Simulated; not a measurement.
# In2HgF3: what a guessed cell relaxes into, part 2 of 3

The task: take a trial cell of In2HgF3 to zero force and stress.

DFT PBE, scalar-relativistic, plane waves, PAW.

### Step 3. A loose first relaxation

Input file input.yaml:

```yaml
crystal:
  lattice:
    - [3.03980096, 0.0, 0.0]
    - [-1.51990048, 2.63254486, 0.0]
    - [0.0, 0.0, 7.49478329]
  atoms:
    - { symbol: In, position: [0.0, 0.0, 0.25100894] }
    - { symbol: In, position: [0.33333333, 0.66666667, 0.59241351] }
    - { symbol: Hg, position: [0.66666667, 0.33333333, 0.92784167] }
    - { symbol: F, position: [0.0, 0.0, 0.0] }
    - { symbol: F, position: [0.33333333, 0.66666667, 0.34140457] }
    - { symbol: F, position: [0.66666667, 0.33333333, 0.68280913] }
basis:
  ecutwfc: 420
kpoints:
  mp_grid: { grid: [6, 6, 2] }
hamiltonian:
  xc: pbe
scf:
  occupations: { method: gaussian, width: 0.1 }
  lower_state_search: "off"
output:
  forces: true
  stress: true
  eigenvalues: true
relax:
  adjacent_minimum: "off"
  f_tol: 0.04
  max_steps: 70
  cell: { stress_tol: 0.4 }
```

Command:

```bash
$ dft run input.yaml --threads 1 --pin off --max-ram 2560MiB --backend cpu --events-out ev --progress --plain --runs-dir out
```

Output:

```text
Warning: RAYON_NUM_THREADS=1 ignored (pool sized by the plan → 1); use --threads N
Engine: dft, aarch64-unknown-linux-gnu
Pseudopotentials: kind: paw
Pseudopotential: In, paw, valence charge 13, recommended cutoff 420 eV (normal), In.paw
Pseudopotential: Hg, paw, valence charge 20, recommended cutoff 420 eV (normal), Hg.paw
Pseudopotential: F, paw, valence charge 7, recommended cutoff 420 eV (normal), F.paw
Functional definition: PBE
  parameter kappa = 0.804
  parameter beta = 0.06672455060314922
  exchange = pbe_x(kappa = kappa, mu = beta*pi^2/3)
  correlation = pbe_c(beta = beta)
Crystal: 6 atoms, lattice volume = 59.976 Å³
Basis set: ecut = 420 eV, 1189 PW (Γ), exchange–correlation on 48×48×108 points (8 copies of the dense FFT grid, shifted against one another)
Bands: 41, of which v1, the nominal top of the filled ones, is band 34 counted from 1 (33 counted from 0)
Symmetry: 6 space group operations
Space group: P3m1 (ITA 156), of the structure as read, at distance tolerance 3.9e-5 Å
k-points: 14 of 72 (time reversal used)
Non-local potential: In, projectors of the file, l = 0: 2, l = 1: 2, l = 2: 2, l = 3: 2
Non-local potential: Hg, projectors of the file, l = 0: 3, l = 1: 2, l = 2: 2, l = 3: 1
Non-local potential: F, projectors of the file, l = 0: 2, l = 1: 2, l = 2: 1
PAW form: soft (Blöchl's): semilocal exchange-correlation on the pseudo side does not see the compensation charge
PAW one-centre angular grid: In, 590 points (default); XC on 64 Gauss nodes
PAW one-centre angular grid: Hg, 590 points (default); XC on 64 Gauss nodes
PAW one-centre angular grid: F, 110 points (default); XC on 64 Gauss nodes
Initial density: superposition of atomic densities (neutral atoms: chi_scale 0, normalization atom), corrected by the library's trained network
Initial wavefunctions: pseudopotential atomic-orbital guess
Functional: x = pbe(κ = 0.804, μ = 0.2195149727645171), c = pbe(β = 0.06672455060314922)
SCF iter   1: F=—  HF=-27408.000581 eV  |F-HF|=—  |Δ(HF+E_count)|=         —  Δρ=1.79e-2  dr2=7.54e-1  ethr=1.77e-3  ⟨swp⟩=7.7  Hψ=2434  notcnv=0
preconditioner: auto → Resta (q_TF=auto, 2.779 Å⁻¹)  ε∞=4.6  [insulator: Δε(μ)=0.189 eV  Ē_g=19.532 eV  σ=0.100 eV  W_gap=0.81  n_scr=24 (ndim 8)  ℏωp=36.8 eV  f_vac=0.000  D(μ)=2.24/eV (n_scr^D=24)  ε∞_Penn≈4.6]
SCF iter   2: F=—  HF=-27407.892350 eV  |F-HF|=—  |Δ(HF+E_count)|=   1.08e-1  Δρ=1.00e-2  dr2=6.16e-2  ethr=1.12e-3  ⟨swp⟩=2.0  Hψ=762  notcnv=0  defer=23
SCF iter   3: F=—  HF=-27407.880133 eV  |F-HF|=—  |Δ(HF+E_count)|=   1.22e-2  Δρ=3.97e-3  dr2=1.24e-2  ethr=9.19e-5  ⟨swp⟩=2.1  Hψ=800  notcnv=0  defer=23
SCF iter   4: F=—  HF=-27407.877625 eV  |F-HF|=—  |Δ(HF+E_count)|=   2.51e-3  Δρ=1.50e-3  dr2=1.32e-3  ethr=1.84e-5  ⟨swp⟩=2.1  Hψ=710  notcnv=0  defer=23
SCF iter   5: F=—  HF=-27407.877580 eV  |F-HF|=—  |Δ(HF+E_count)|=   4.53e-5  Δρ=5.07e-4  dr2=1.41e-4  ethr=1.97e-6  ⟨swp⟩=2.5  Hψ=920  notcnv=0  defer=23
SCF iter   6: F=—  HF=-27407.877594 eV  |F-HF|=—  |Δ(HF+E_count)|=   1.44e-5  Δρ=2.17e-4  dr2=2.95e-5  ethr=2.10e-7  ⟨swp⟩=2.0  Hψ=939  notcnv=0  defer=23
SCF iter   7: F=—  HF=-27407.877699 eV  |F-HF|=—  |Δ(HF+E_count)|=   1.05e-4  Δρ=7.98e-5  dr2=3.06e-6  ethr=4.41e-8  ⟨swp⟩=2.0  Hψ=976  notcnv=0  defer=23
SCF iter   8: F=—  HF=-27407.877699 eV  |F-HF|=—  |Δ(HF+E_count)|=   4.28e-8  Δρ=1.76e-5  dr2=1.44e-7  ethr=4.57e-9  ⟨swp⟩=2.0  Hψ=744  notcnv=0  defer=23
SCF iter   9: F=-27407.877699 eV  HF=-27407.877699 eV  |F-HF|=1.68e-8  |Δ(HF+E_count)|=   5.09e-9  Δρ=6.86e-6  dr2=2.29e-8  ethr=1.49e-10  ⟨swp⟩=9.3  Hψ=2377  notcnv=0
SCF 1 converged in 9 iterations: F = -27407.877699 eV  dr2 = 2.29e-8
relax step   1: F+E_penalty+E_count = -27407.87769932 eV  Δ(F+E_penalty+E_count) = +0.000e0 eV  max|allowed force component| = 3.018e0 eV/Å  Δτ_max = 0.0000 Å  P = +222.440 GPa  Ω = 59.976 Å³  (9 SCF iters, dr2 threshold 1.00e-7 eV, accepted)
[... from here on, the SCF cycles and remarks between the steps are left out ...]
relax step   2: F+E_penalty+E_count = -27417.80362097 eV  Δ(F+E_penalty+E_count) = -9.926e0 eV  max|allowed force component| = 1.804e0 eV/Å  Δτ_max = 0.0237 Å  P = +129.071 GPa  Ω = 69.190 Å³  energy of the carried Pulay correction = -3.236e-2 eV  (8 SCF iters, dr2 threshold 6.00e-7 eV, accepted)
relax step   3: F+E_penalty+E_count = -27424.03955455 eV  Δ(F+E_penalty+E_count) = -6.236e0 eV  max|allowed force component| = 9.947e-1 eV/Å  Δτ_max = 0.0218 Å  P = +69.435 GPa  Ω = 79.493 Å³  energy of the carried Pulay correction = -6.353e-2 eV  (9 SCF iters, dr2 threshold 6.00e-7 eV, accepted)
relax step   4: F+E_penalty+E_count = -27427.35880298 eV  Δ(F+E_penalty+E_count) = -3.319e0 eV  max|allowed force component| = 4.804e-1 eV/Å  Δτ_max = 0.0203 Å  P = +29.036 GPa  Ω = 90.579 Å³  energy of the carried Pulay correction = -9.241e-2 eV  (8 SCF iters, dr2 threshold 6.00e-7 eV, accepted)
relax step   5: F+E_penalty+E_count = -27428.28235189 eV  Δ(F+E_penalty+E_count) = -9.235e-1 eV  max|allowed force component| = 4.284e-1 eV/Å  Δτ_max = 0.0180 Å  P = +1.200 GPa  Ω = 100.663 Å³  energy of the carried Pulay correction = -1.153e-1 eV  (8 SCF iters, dr2 threshold 6.00e-7 eV, accepted)
relax step   6: F+E_penalty+E_count = -27428.29522372 eV  Δ(F+E_penalty+E_count) = -1.287e-2 eV  max|allowed force component| = 3.921e-1 eV/Å  Δτ_max = 0.0130 Å  P = -0.396 GPa  Ω = 101.259 Å³  energy of the carried Pulay correction = -1.166e-1 eV  (7 SCF iters, dr2 threshold 6.00e-7 eV, accepted)
relax step   7: F+E_penalty+E_count = -27428.33861169 eV  Δ(F+E_penalty+E_count) = -4.339e-2 eV  max|allowed force component| = 4.904e-1 eV/Å  Δτ_max = 0.0671 Å  P = -3.197 GPa  Ω = 102.279 Å³  energy of the carried Pulay correction = -1.187e-1 eV  (9 SCF iters, dr2 threshold 6.00e-7 eV, accepted)
relax step   8: F+E_penalty+E_count = -27428.56349862 eV  Δ(F+E_penalty+E_count) = -2.249e-1 eV  max|allowed force component| = 1.142e0 eV/Å  Δτ_max = 0.1955 Å  P = -6.609 GPa  Ω = 103.339 Å³  energy of the carried Pulay correction = -1.210e-1 eV  (9 SCF iters, dr2 threshold 6.00e-7 eV, accepted)
relax step   9: F+E_penalty+E_count = -27428.94540410 eV  Δ(F+E_penalty+E_count) = -3.819e-1 eV  max|allowed force component| = 1.592e0 eV/Å  Δτ_max = 0.1949 Å  P = -8.164 GPa  Ω = 103.248 Å³  energy of the carried Pulay correction = -1.208e-1 eV  (9 SCF iters, dr2 threshold 6.00e-7 eV, accepted)
relax step  10: F+E_penalty+E_count = -27429.40179679 eV  Δ(F+E_penalty+E_count) = -4.564e-1 eV  max|allowed force component| = 1.972e0 eV/Å  Δτ_max = 0.1947 Å  P = -9.350 GPa  Ω = 102.459 Å³  energy of the carried Pulay correction = -1.191e-1 eV  (11 SCF iters, dr2 threshold 6.00e-7 eV, accepted)
relax step  11: F+E_penalty+E_count = -27430.17978167 eV  Δ(F+E_penalty+E_count) = -7.780e-1 eV  max|allowed force component| = 1.752e0 eV/Å  Δτ_max = 0.1903 Å  P = -4.946 GPa  Ω = 99.226 Å³  energy of the carried Pulay correction = -1.122e-1 eV  (10 SCF iters, dr2 threshold 6.00e-7 eV, accepted)
relax step  12: F+E_penalty+E_count = -27430.61393485 eV  Δ(F+E_penalty+E_count) = -4.342e-1 eV  max|allowed force component| = 1.834e0 eV/Å  Δτ_max = 0.1959 Å  P = +0.761 GPa  Ω = 95.635 Å³  energy of the carried Pulay correction = -1.043e-1 eV  (12 SCF iters, dr2 threshold 6.00e-7 eV, accepted)
relax step  13: F+E_penalty+E_count = -27430.92531213 eV  Δ(F+E_penalty+E_count) = -3.114e-1 eV  max|allowed force component| = 6.463e-1 eV/Å  Δτ_max = 0.1760 Å  P = +12.179 GPa  Ω = 90.094 Å³  energy of the carried Pulay correction = -9.123e-2 eV  (10 SCF iters, dr2 threshold 6.00e-7 eV, accepted)
relax step  14: F+E_penalty+E_count = -27430.99940165 eV  Δ(F+E_penalty+E_count) = -7.409e-2 eV  max|allowed force component| = 9.718e-1 eV/Å  Δτ_max = 0.1251 Å  P = +1.199 GPa  Ω = 93.567 Å³  energy of the carried Pulay correction = -9.950e-2 eV  (11 SCF iters, dr2 threshold 6.00e-7 eV, accepted)
relax step  15: F+E_penalty+E_count = -27431.10719399 eV  Δ(F+E_penalty+E_count) = -1.078e-1 eV  max|allowed force component| = 2.668e-1 eV/Å  Δτ_max = 0.1200 Å  P = +0.468 GPa  Ω = 94.161 Å³  energy of the carried Pulay correction = -1.009e-1 eV  (9 SCF iters, dr2 threshold 6.00e-7 eV, accepted)
relax step  16: F+E_penalty+E_count = -27431.12225114 eV  Δ(F+E_penalty+E_count) = -1.506e-2 eV  max|allowed force component| = 3.426e-1 eV/Å  Δτ_max = 0.0387 Å  P = +0.618 GPa  Ω = 94.430 Å³  energy of the carried Pulay correction = -1.015e-1 eV  (8 SCF iters, dr2 threshold 6.00e-7 eV, accepted)
relax step  17: F+E_penalty+E_count = -27431.12616907 eV  Δ(F+E_penalty+E_count) = -3.918e-3 eV  max|allowed force component| = 1.972e-1 eV/Å  Δτ_max = 0.0211 Å  P = -0.242 GPa  Ω = 94.649 Å³  energy of the carried Pulay correction = -1.020e-1 eV  (7 SCF iters, dr2 threshold 6.00e-7 eV, accepted)
relax step  18: F+E_penalty+E_count = -27431.12911327 eV  Δ(F+E_penalty+E_count) = -2.944e-3 eV  max|allowed force component| = 5.526e-2 eV/Å  Δτ_max = 0.0151 Å  P = +0.204 GPa  Ω = 94.551 Å³  energy of the carried Pulay correction = -1.018e-1 eV  (6 SCF iters, dr2 threshold 6.00e-7 eV, accepted)
relax step  19: F+E_penalty+E_count = -27431.12896429 eV  Δ(F+E_penalty+E_count) = +1.490e-4 eV  max|allowed force component| = 1.314e-2 eV/Å  Δτ_max = 0.0029 Å  P = -0.169 GPa  Ω = 94.709 Å³  energy of the carried Pulay correction = -1.021e-1 eV  (5 SCF iters, dr2 threshold 1.91e-7 eV, accepted)
relax step  20: F+E_penalty+E_count = -27432.69802156 eV  Δ(F+E_penalty+E_count) = -1.569e0 eV  max|allowed force component| = 9.853e-2 eV/Å  Δτ_max = 0.0000 Å  P = +19.050 GPa  Ω = 94.709 Å³  stress off target by 2.23e1 GPa  SCF on the basis re-selected at this cell (its energy is not comparable with the rows above)  (9 SCF iters)
relax step  21: F+E_penalty+E_count = -27433.50616584 eV  Δ(F+E_penalty+E_count) = -8.081e-1 eV  max|allowed force component| = 7.959e-1 eV/Å  Δτ_max = 0.0977 Å  P = +8.622 GPa  Ω = 106.179 Å³  energy of the carried Pulay correction = -5.157e-2 eV  (11 SCF iters, dr2 threshold 6.00e-7 eV, accepted)
relax step  22: F+E_penalty+E_count = -27433.81697100 eV  Δ(F+E_penalty+E_count) = -3.108e-1 eV  max|allowed force component| = 1.503e-1 eV/Å  Δτ_max = 0.0938 Å  P = +0.910 GPa  Ω = 117.379 Å³  energy of the carried Pulay correction = -1.148e-1 eV  (11 SCF iters, dr2 threshold 6.00e-7 eV, accepted)
relax step  23: F+E_penalty+E_count = -27433.82191052 eV  Δ(F+E_penalty+E_count) = -4.940e-3 eV  max|allowed force component| = 9.059e-2 eV/Å  Δτ_max = 0.0367 Å  P = +0.021 GPa  Ω = 119.260 Å³  energy of the carried Pulay correction = -1.245e-1 eV  (9 SCF iters, dr2 threshold 6.00e-7 eV, accepted)
relax step  24: F+E_penalty+E_count = -27433.82235098 eV  Δ(F+E_penalty+E_count) = -4.405e-4 eV  max|allowed force component| = 9.491e-2 eV/Å  Δτ_max = 0.0238 Å  P = -0.137 GPa  Ω = 119.284 Å³  energy of the carried Pulay correction = -1.246e-1 eV  (8 SCF iters, dr2 threshold 5.13e-7 eV, accepted)
relax step  25: F+E_penalty+E_count = -27433.82386361 eV  Δ(F+E_penalty+E_count) = -1.513e-3 eV  max|allowed force component| = 9.708e-3 eV/Å  Δτ_max = 0.0092 Å  P = -0.036 GPa  Ω = 119.250 Å³  energy of the carried Pulay correction = -1.244e-1 eV  (7 SCF iters, dr2 threshold 5.63e-7 eV, accepted)
relax step  26: F+E_penalty+E_count = -27434.06099913 eV  Δ(F+E_penalty+E_count) = -2.371e-1 eV  max|allowed force component| = 1.302e-2 eV/Å  Δτ_max = 0.0000 Å  P = +2.348 GPa  Ω = 119.250 Å³  stress off target by 2.51e0 GPa  SCF on the basis re-selected at this cell (its energy is not comparable with the rows above)  (9 SCF iters)
relax step  27: F+E_penalty+E_count = -27434.09587946 eV  Δ(F+E_penalty+E_count) = -3.488e-2 eV  max|allowed force component| = 5.761e-2 eV/Å  Δτ_max = 0.0252 Å  P = +0.702 GPa  Ω = 124.494 Å³  energy of the carried Pulay correction = -1.342e-2 eV  (10 SCF iters, dr2 threshold 6.00e-7 eV, accepted)
relax step  28: F+E_penalty+E_count = -27434.09736649 eV  Δ(F+E_penalty+E_count) = -1.487e-3 eV  max|allowed force component| = 8.649e-2 eV/Å  Δτ_max = 0.0241 Å  P = -0.280 GPa  Ω = 129.151 Å³  energy of the carried Pulay correction = -2.990e-2 eV  (10 SCF iters, dr2 threshold 6.00e-7 eV, accepted)
relax step  29: F+E_penalty+E_count = -27434.10071655 eV  Δ(F+E_penalty+E_count) = -3.350e-3 eV  max|allowed force component| = 5.789e-2 eV/Å  Δτ_max = 0.0073 Å  P = -0.152 GPa  Ω = 128.858 Å³  energy of the carried Pulay correction = -2.870e-2 eV  (7 SCF iters, dr2 threshold 6.00e-7 eV, accepted)
relax step  30: F+E_penalty+E_count = -27434.10320695 eV  Δ(F+E_penalty+E_count) = -2.490e-3 eV  max|allowed force component| = 1.622e-2 eV/Å  Δτ_max = 0.0124 Å  P = +0.019 GPa  Ω = 128.548 Å³  energy of the carried Pulay correction = -2.745e-2 eV  (7 SCF iters, dr2 threshold 2.09e-7 eV, accepted)
relax step  31: F+E_penalty+E_count = -27434.13634383 eV  Δ(F+E_penalty+E_count) = -3.314e-2 eV  max|allowed force component| = 1.727e-2 eV/Å  Δτ_max = 0.0000 Å  P = +0.135 GPa  Ω = 128.548 Å³  stress off target by 2.28e-1 GPa  SCF on the basis re-selected at this cell (its energy is not comparable with the rows above)  (8 SCF iters)
basis re-selected at this cell: Δ(F+E_penalty+E_count) = -3.314e-2 eV, ΔP = +0.116 GPa vs the last step (what re-selecting the basis moved, of the pressure what is left beyond the Pulay correction that the steps carried, after the strain that the cell walked since its last selection, with what the two solves' SCF thresholds leave and, on support functions, any second-order correction that the steps lacked; it is no measure of the basis error at this ecutwfc). This SCF's stress stands 2.28e-1 GPa from its target on what of the cell is left free (relax.cell.stress_tol is 4.00e-1 GPa) and its largest allowed force component is 1.73e-2 eV/Å (relax.f_tol is 4.00e-2 eV/Å): within both
SCF converged after 8 iterations
Free energy (F): -27434.136344 eV
Harris-Foulkes:  -27434.136344 eV  (|F-HF|=9.53e-10)
Internal energy: -27434.122076 eV  (E = F + TS)
E sigma→0 (E₀):  -27434.129210 eV
Entropy (-TS):   -0.014268 eV (-2.378 meV/atom)
Fermi energy:    6.456053 eV
--- Per-component energies (eV) ---
  E_band       = -735.417494
  E_kinetic    = 1700.553177
  E_local      = -7898.028560  (includes V_loc(G=0)·N_el)
  E_nonlocal   = 1027.878790
  E_hartree    = 3218.354622
  E_xc         = -888.918449
  E_vxc        = -764.696469  (∫ρ·V_xc dr)
  E_paw        = -18850.283067  (= ΣΔE_a)
  E_vpaw       = -1237.840209  (= ΣTr[D̂ρ^β])
  E_aug_tail   = 0.007129  (compensation charges beyond the density's cutoff)
  E_ewald      = -5743.685717
  E_smearing   = -0.014268  (= −TS)
  E_closure    = -0.000000  (closes the sum)
  Σ components = -27434.136344   (vs F -27434.136344, Δ=0.00e0)
--- Forces (eV/Å), atoms counted from 1 ---
  atom   1  In     0.00000000    -0.00000000    -0.00443671
  atom   2  In    -0.00000000     0.00000000    -0.01727520
  atom   3  Hg    -0.00000000    -0.00000000     0.00478366
  atom   4  F      0.00000000     0.00000000     0.00604209
  atom   5  F      0.00000000     0.00000000     0.00898991
  atom   6  F     -0.00000000     0.00000000     0.00185908
  max |Σ_I F_I| component: 3.72e-5 eV/Å
--- Stress (GPa, compression-positive) ---
        0.228204      -0.000000      -0.000000
       -0.000000       0.228204       0.000000
       -0.000000       0.000000      -0.050720
  P = ⅓ Tr σ = 0.1352 GPa (1.352 kbar)
--- Band table (eV; the first three rows and the last of 14) ---
  k-point 0: bands = ["-107.4042", "-55.8860", "-55.8573", "-55.8573", "-16.8323", "-16.3249", "-15.6516", "-7.9539", "-7.9539", "-7.7939", "-7.7939", "-7.7623", "-7.3745", "-7.3745", "-7.2775", "-7.2572", "-7.2572", "-0.2594", "0.3035", "0.4618", "0.4618", "0.7231", "0.7231", "0.8359", "1.6789", "1.6789", "1.8891", "2.4962", "2.4962", "2.5840", "3.3169", "3.3169", "4.5719", "5.6916", "10.2597", "10.7566", "12.8701", "12.8701", "13.4339", "13.4339", "15.1675"]
[... 3 lines left out ...]
--- Relaxed structure (28 steps of the walk, 28 accepted, 3 SCFs on fresh bases) ---
  F+E_penalty+E_count = -27434.13634383 eV   max|allowed force component| = 1.727e-2 eV/Å   (the final SCF, on the basis selected at the relaxed cell)
  cell:  # Å, volume = 128.5479 Å³
    - [3.951799194440608, -1.1197398894652343e-32, 2.2142957543217593e-16]
    - [-1.975899597220304, 3.422358493040447, -5.5357393858043963e-17]
    - [5.459458371607456e-16, 1.5760098802385603e-16, 9.50483595019743]
  atoms:
    - { symbol: In, position: [7.093406557696483e-18, 2.026687587913201e-18, 0.27024492956651064] }
    - { symbol: In, position: [0.3333333333333333, 0.6666666666666666, 0.6451023318701231] }
    - { symbol: Hg, position: [0.6666666666666666, 0.3333333333333333, 0.8767648634020146] }
    - { symbol: F, position: [8.730653621270308e-18, 2.4944724632202197e-18, 0.023675896848933505] }
    - { symbol: F, position: [0.3333333333333333, 0.6666666666666666, 0.4128335171709606] }
    - { symbol: F, position: [0.6666666666666665, 0.3333333333333333, 0.5668562811414573] }
```

Wall time 4.8 min (1 thread of Arm Neoverse N1, shared host); peak memory 0.39 GiB.

Step by step:

```
step  energy from step 1 (eV/cell)  largest force component (eV/Å)  pressure (GPa)  volume (Å³)
   1                        0.0000                          3.0184          222.44        59.98
   2                       -9.9259                          1.8039          129.07        69.19
   3                      -16.1619                          0.9947           69.43        79.49
   4                      -19.4811                          0.4804           29.04        90.58
   5                      -20.4047                          0.4284            1.20       100.66
   6                      -20.4175                          0.3921           -0.40       101.26
   7                      -20.4609                          0.4904           -3.20       102.28
   8                      -20.6858                          1.1419           -6.61       103.34
   9                      -21.0677                          1.5916           -8.16       103.25
  10                      -21.5241                          1.9717           -9.35       102.46
  11                      -22.3021                          1.7517           -4.95        99.23
  12                      -22.7362                          1.8341            0.76        95.63
  13                      -23.0476                          0.6463           12.18        90.09
  14                      -23.1217                          0.9718            1.20        93.57
  15                      -23.2295                          0.2668            0.47        94.16
  16                      -23.2446                          0.3426            0.62        94.43
  17                      -23.2485                          0.1972           -0.24        94.65
  18                      -23.2514                          0.0553            0.20        94.55
  19                      -23.2513                          0.0131           -0.17        94.71
  20                      -24.8203                          0.0985           19.05        94.71
  21                      -25.6285                          0.7959            8.62       106.18
  22                      -25.9393                          0.1503            0.91       117.38
  23                      -25.9442                          0.0906            0.02       119.26
  24                      -25.9447                          0.0949           -0.14       119.28
  25                      -25.9462                          0.0097           -0.04       119.25
  26                      -26.1833                          0.0130            2.35       119.25
  27                      -26.2182                          0.0576            0.70       124.49
  28                      -26.2197                          0.0865           -0.28       129.15
  29                      -26.2230                          0.0579           -0.15       128.86
  30                      -26.2255                          0.0162            0.02       128.55
  31                      -26.2586                          0.0173            0.14       128.55
```

Step 1 is the start. Steps 20, 26, 31 each repeat the geometry before them on a plane-wave basis chosen anew, so the energy can jump there without any move.

|  | before | after | change |
| --- | --- | --- | --- |
| a (Å) | 3.040 | 3.952 | +30.0 % |
| b (Å) | 3.040 | 3.952 | +30.0 % |
| c (Å) | 7.495 | 9.505 | +26.8 % |
| volume (Å³/atom) | 10.00 | 21.42 | +114.3 % |
| shortest distance (Å) | 1.836 | 2.208 | +20.2 % |
| space group (0.01 Å) | P3m1 | P3m1 | same |


The run keeps the 6 symmetry operations of the start, so it could not have lowered the symmetry.

(Continued in part 3 of 3.)
